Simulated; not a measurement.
# Sr2CdPt2: the cost of one run

Computed with an electronic-structure code (DFT PBE, scalar-relativistic, plane waves, PAW, unless a step's input says otherwise).

## Step 1: Starting point

It takes space group I4/mmm (No. 139, tetragonal). Conventional cell: a = 4.545 Å, b = 4.545 Å, c = 11.925 Å, α = 90.00°, β = 90.00°, γ = 90.00°. Sr (site symmetry 4mm) has 4 Pt at 2.71 Å and 1 Sr at 3.01 Å as nearest neighbours. Around Cd (site symmetry 4/mmm) lie 8 Sr at 3.55 Å and 8 Pt at 3.75 Å. Pt (site symmetry -4m2) is surrounded by 4 Sr at 2.71 Å.

Coordinates:

```
Sr Cd Pt
1.0
    -2.27256    2.27256    5.96265
     2.27256   -2.27256    5.96265
     2.27256    2.27256   -5.96265
Sr Cd Pt
2 1 2
Direct
  0.62600 0.62600 0.00000
  0.37400 0.37400 0.00000
  0.00000 0.00000 0.00000
  0.25000 0.75000 0.50000
  0.75000 0.25000 0.50000
```

(A quick probe on a coarse mesh, which set the mesh and smearing, is not shown.)

## Step 3: Rough relaxation on the coarse mesh

input.yaml

```yaml
crystal:
  lattice:
    - [-2.2725563641, 2.2725563641, 5.9626478861]
    - [2.2725563641, -2.2725563641, 5.9626478861]
    - [2.2725563641, 2.2725563641, -5.9626478861]
  atoms:
    - { symbol: Sr, position: [0.626, 0.626, 0.0] }
    - { symbol: Sr, position: [0.374, 0.374, 0.0] }
    - { symbol: Cd, position: [0.0, 0.0, 0.0] }
    - { symbol: Pt, position: [0.25, 0.75, 0.5] }
    - { symbol: Pt, position: [0.75, 0.25, 0.5] }
basis:
  ecutwfc: 420
kpoints:
  mp_grid: { grid: [6, 6, 6] }
hamiltonian:
  xc: pbe
scf:
  occupations: { method: gaussian, width: 0.1 }
  lower_state_search: "off"
output:
  forces: true
  stress: true
  eigenvalues: true
relax:
  adjacent_minimum: "off"
  f_tol: 0.04
  max_steps: 70
  cell: { stress_tol: 0.4 }
```

The run is started by

```
> dft run input.yaml --threads 1 --pin off --max-ram 2560MiB --backend cpu --events-out ev --progress --plain --runs-dir out
```

Q: Estimate wall time and peak memory on 1 thread of Arm Neoverse V1, shared host.

About 4.2 min, with a peak of 0.48 GiB.
